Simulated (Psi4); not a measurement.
# SVWN5/def2-SVP run of C2H3BFN (SMILES FB1C=NC1)

What is the vertical singlet–triplet gap of C2H3BFN at SVWN5/def2-SVP? 

Program for the calculation: Psi4 1.11.

## 1. The structure to begin with

C2H3BFN has 8 atoms, charge 0, and is taken as a singlet. As SMILES, `FB1C=NC1`. Geometry: relaxed at PBE0-D4/def2-TZVP.

Bond lengths: F1–B2 1.312 Å, B2–C3 1.553 Å, C3–N4 1.291 Å, B2–C5 1.580 Å, N4–C5 1.510 Å, C3–H6 1.087 Å, C5–H7 1.093 Å, C5–H8 1.090 Å. Some angles: F1–B2–C3 135.6°, F1–B2–C5 135.3°, C3–B2–C5 86.1°, B2–C3–N4 90.7°, C3–N4–C5 99.2°, B2–C5–N4 82.2°, B2–C3–H6 145.8°, N4–C3–H6 122.6°, B2–C5–H7 120.5°, B2–C5–H8 118.9°.

## 2. Energy and forces at SVWN5/def2-SVP

c2h3bfn.dat

```
memory 2200 MB

molecule {
  F      0.213200    -1.007300     1.918400
  B     -0.024100    -0.304800     0.836200
  C      0.319000     1.128500     0.345800
  N      0.303900     0.728600    -0.881200
  C     -0.301700    -0.640600    -0.682300
  H      0.656500     2.120900     0.633900
  H      0.257100    -1.432700    -1.186200
  H     -1.331600    -0.649700    -1.040300
  symmetry c1
}

set basis def2-SVP
set puream true
set e_convergence 1e-09
set d_convergence 1e-08
set scf_type pk
set dft_radial_points 99
set dft_spherical_points 590

energy_value, wavefunction = gradient("scf", dft_functional={"name": "SVWN5", "x_functionals": {"LDA_X": {}}, "c_functionals": {"LDA_C_VWN": {}}}, return_wfn=True)
oeprop(wavefunction, "MULLIKEN_CHARGES", "DIPOLE", "LOWDIN_CHARGES")
```

Command:

```console
$ psi4 -n 1 c2h3bfn.dat c2h3bfn.out
```

c2h3bfn.out:

```text
[...]
  Running in c1 symmetry.
[...]
  Nuclear repulsion =  145.302480494240513
[...]
  Multiplicity = 1
[...]
  Nalpha       = 18
  Nbeta        = 18
[...]
    Number of basis functions: 85
[...]
   @RKS iter   1:  -254.84237148290026    4.62932e-02   9.33862e-03 ADIIS/DIIS
[...]
   @RKS iter  13:  -255.19632855725641   -7.38964e-12   6.41640e-09 DIIS
[...]
  @RKS Final Energy:  -255.19632855725641
   => Energetics <=
    Nuclear Repulsion Energy =            145.3024804942405126
    One-Electron Energy =                -638.4267831539978033
    Two-Electron Energy =                 269.1659458966090028
    DFT Exchange-Correlation Energy =     -31.2379717941081303
    Empirical Dispersion Energy =           0.0000000000000000
    VV10 Nonlocal Energy =                  0.0000000000000000
    Total Energy =                       -255.1963285572564075
[...]
  -Total Gradient:
     Atom            X                  Y                   Z
    ------   -----------------  -----------------  -----------------
       1       -0.001156739434    -0.000008994428     0.001755328549
       2        0.002017854658    -0.000531209932    -0.000465891774
       3        0.003693596026     0.007395287583    -0.005853784691
       4        0.001460433691     0.009351379394     0.006410911467
       5       -0.007886188620    -0.012714078597    -0.008304723171
       6       -0.004296567525    -0.013357745736    -0.003753334515
       7       -0.005879556915     0.009561142018     0.006084201897
       8        0.012046491611     0.000308921798     0.004146822606
[...]
 Multipole Moments:
 ------------------------------------------------------------------------------------
     Multipole            Electronic (a.u.)      Nuclear  (a.u.)        Total (a.u.)
 ------------------------------------------------------------------------------------
 L = 1.  Multiply by 2.5417464519 to convert [e a0] to [Debye]
 Dipole X            :          0.4727879           -0.6714293           -0.1986413
 Dipole Y            :         -1.3966830            1.3570595           -0.0396235
 Dipole Z            :          4.5883328           -4.4530754            0.1352574
 Magnitude           :                                                    0.2435631
[...]
  Mulliken Charges: (a.u.)
   Center  Symbol    Alpha    Beta     Spin     Total
       1     F     4.49862  4.49862  0.00000  0.00276
       2     B     2.53031  2.53031  0.00000 -0.06062
       3     C     2.98902  2.98902  0.00000  0.02197
       4     N     3.58059  3.58059  0.00000 -0.16118
       5     C     3.02383  3.02383  0.00000 -0.04766
       6     H     0.46866  0.46866  0.00000  0.06268
       7     H     0.45775  0.45775  0.00000  0.08450
       8     H     0.45122  0.45122  0.00000  0.09755
   Total alpha = 18.00000, Total beta = 18.00000, Total charge = -0.00000
[...]
```

Wall time 14 s (1 thread of Intel Xeon Platinum 8375C at 2.90GHz (Ice Lake), shared host); peak memory 0.56 GiB.

## 3. The triplet: a single-point energy at USVWN5/def2-SVP

calc.py

```python
import psi4

psi4.set_memory(2200000000)
psi4.set_num_threads(1)
psi4.core.set_output_file('run.log', False)

geom = psi4.geometry("""
0 3
F      0.213200    -1.007300     1.918400
B     -0.024100    -0.304800     0.836200
C      0.319000     1.128500     0.345800
N      0.303900     0.728600    -0.881200
C     -0.301700    -0.640600    -0.682300
H      0.656500     2.120900     0.633900
H      0.257100    -1.432700    -1.186200
H     -1.331600    -0.649700    -1.040300
symmetry c1
""")

psi4.set_options({
    'basis': 'def2-SVP',
    'reference': 'uks',
    'puream': True,
    'e_convergence': 1e-09,
    'd_convergence': 1e-08,
    'scf_type': 'pk',
    'dft_radial_points': 99,
    'dft_spherical_points': 590,
    'maxiter': 100,
})

E, wfn = psi4.energy('scf', dft_functional={"name": "SVWN5", "x_functionals": {"LDA_X": {}}, "c_functionals": {"LDA_C_VWN": {}}}, molecule=geom, return_wfn=True)
psi4.oeprop(wfn, 'MAYER_INDICES', 'MULLIKEN_CHARGES', 'LOWDIN_CHARGES', title='SCF')
print(f'total energy {E:.8f} hartree = {E * 27.211386:.5f} eV')
for k, v in sorted(psi4.core.scalar_variables().items()):
    print(f'{k:45s} {v:18.10f}')
```

Command:

```console
$ python calc.py
```

run.log, cut to the lines that bear on the results:

```text
[...]
  Running in c1 symmetry.
[...]
  Nuclear repulsion =  145.302480494240513
[...]
  Multiplicity = 3
[...]
  Nalpha       = 19
  Nbeta        = 17
[...]
    Number of basis functions: 85
[...]
   @UKS iter   1:  -254.72114019738081    1.67524e-01   9.64840e-03 DIIS/ADIIS
[...]
   @UKS iter  15:  -255.08974988782339   -5.40012e-13   1.54453e-09 DIIS
[...]
   @S^2 Observed:                2.003064400E+00
[...]
  @UKS Final Energy:  -255.08974988782339
   => Energetics <=
    Nuclear Repulsion Energy =            145.3024804942405126
    One-Electron Energy =                -638.3223880391062721
    Two-Electron Energy =                 269.1657819235986153
    DFT Exchange-Correlation Energy =     -31.2356242665562363
    Empirical Dispersion Energy =           0.0000000000000000
    VV10 Nonlocal Energy =                  0.0000000000000000
    Total Energy =                       -255.0897498878233876
  UHF NO Occupations:
  HONO-2 :   17  A 1.9994267
  HONO-1 :   18  A 1.0000000
[...]
 Multipole Moments:
 ------------------------------------------------------------------------------------
     Multipole            Electronic (a.u.)      Nuclear  (a.u.)        Total (a.u.)
 ------------------------------------------------------------------------------------
 L = 1.  Multiply by 2.5417464519 to convert [e a0] to [Debye]
 Dipole X            :          0.5173796           -0.6714293           -0.1540497
 Dipole Y            :         -1.2415785            1.3570595            0.1154810
 Dipole Z            :          3.9981718           -4.4530754           -0.4549037
 Magnitude           :                                                    0.4939681
[...]
  Mulliken Charges: (a.u.)
   Center  Symbol    Alpha    Beta     Spin     Total
       1     F     4.52783  4.48269  0.04514 -0.01052
       2     B     2.77940  2.30570  0.47370 -0.08510
       3     C     3.21696  2.82201  0.39495 -0.03897
       4     N     4.06926  3.03128  1.03798 -0.10054
       5     C     3.03587  2.99786  0.03801 -0.03373
       6     H     0.47289  0.45302  0.01988  0.07409
       7     H     0.45253  0.45640 -0.00387  0.09107
       8     H     0.44526  0.45104 -0.00578  0.10371
   Total alpha = 19.00000, Total beta = 17.00000, Total charge = -0.00000
[...]
```

On the terminal:

```text
total energy -255.08974989 hartree = -6941.34565 eV
CURRENT ENERGY                                   -255.0897498878
CURRENT REFERENCE ENERGY                         -255.0897498878
DD SOLVATION ENERGY                                 0.0000000000
DFT FUNCTIONAL TOTAL ENERGY                      -255.0897498878
DFT TOTAL ENERGY                                 -255.0897498878
DFT VV10 ENERGY                                     0.0000000000
DFT XC ENERGY                                     -31.2356242666
GRID ELECTRONS ALPHA                               19.0000004001
GRID ELECTRONS BETA                                17.0000002642
GRID ELECTRONS TOTAL                               36.0000006643
NUCLEAR REPULSION ENERGY                          145.3024804942
ONE-ELECTRON ENERGY                              -638.3223880391
PCM POLARIZATION ENERGY                             0.0000000000
PE ENERGY                                           0.0000000000
SCF ITERATION ENERGY                             -255.0897498878
SCF ITERATIONS                                     15.0000000000
SCF TOTAL ENERGY                                 -255.0897498878
TWO-ELECTRON ENERGY                               269.1657819236
XC GRID RADIAL POINTS                              99.0000000000
XC GRID SPHERICAL POINTS                          590.0000000000
XC GRID TOTAL POINTS                           442770.0000000000
```

Wall time 20 s (1 thread of Intel Xeon Platinum 8375C at 2.90GHz (Ice Lake), shared host); peak memory 0.56 GiB.

## 4. Outcome

At SVWN5/def2-SVP:

```
                                        quantity          value
                           singlet: total energy  -255.19633 Eh
                          singlet: dipole moment         0.62 D
                            singlet: HOMO energy       -6.07 eV
                            singlet: LUMO energy       -2.98 eV
                          singlet: HOMO–LUMO gap        3.08 eV
               singlet: largest force on an atom     0.880 eV/Å
                           triplet: total energy  -255.08975 Eh
                          triplet: dipole moment         1.26 D
     triplet: HOMO energy (highest over α and β)       -3.40 eV
                                   triplet: ⟨S²⟩          2.003
vertical energy of the triplet above the singlet       2.900 eV
```

What this shows: At this shape the triplet lies 2.90 eV (280 kJ/mol) above the singlet. The largest force (singlet) is 0.88 eV/Å: the shape isn't a stationary point for this species at this level.
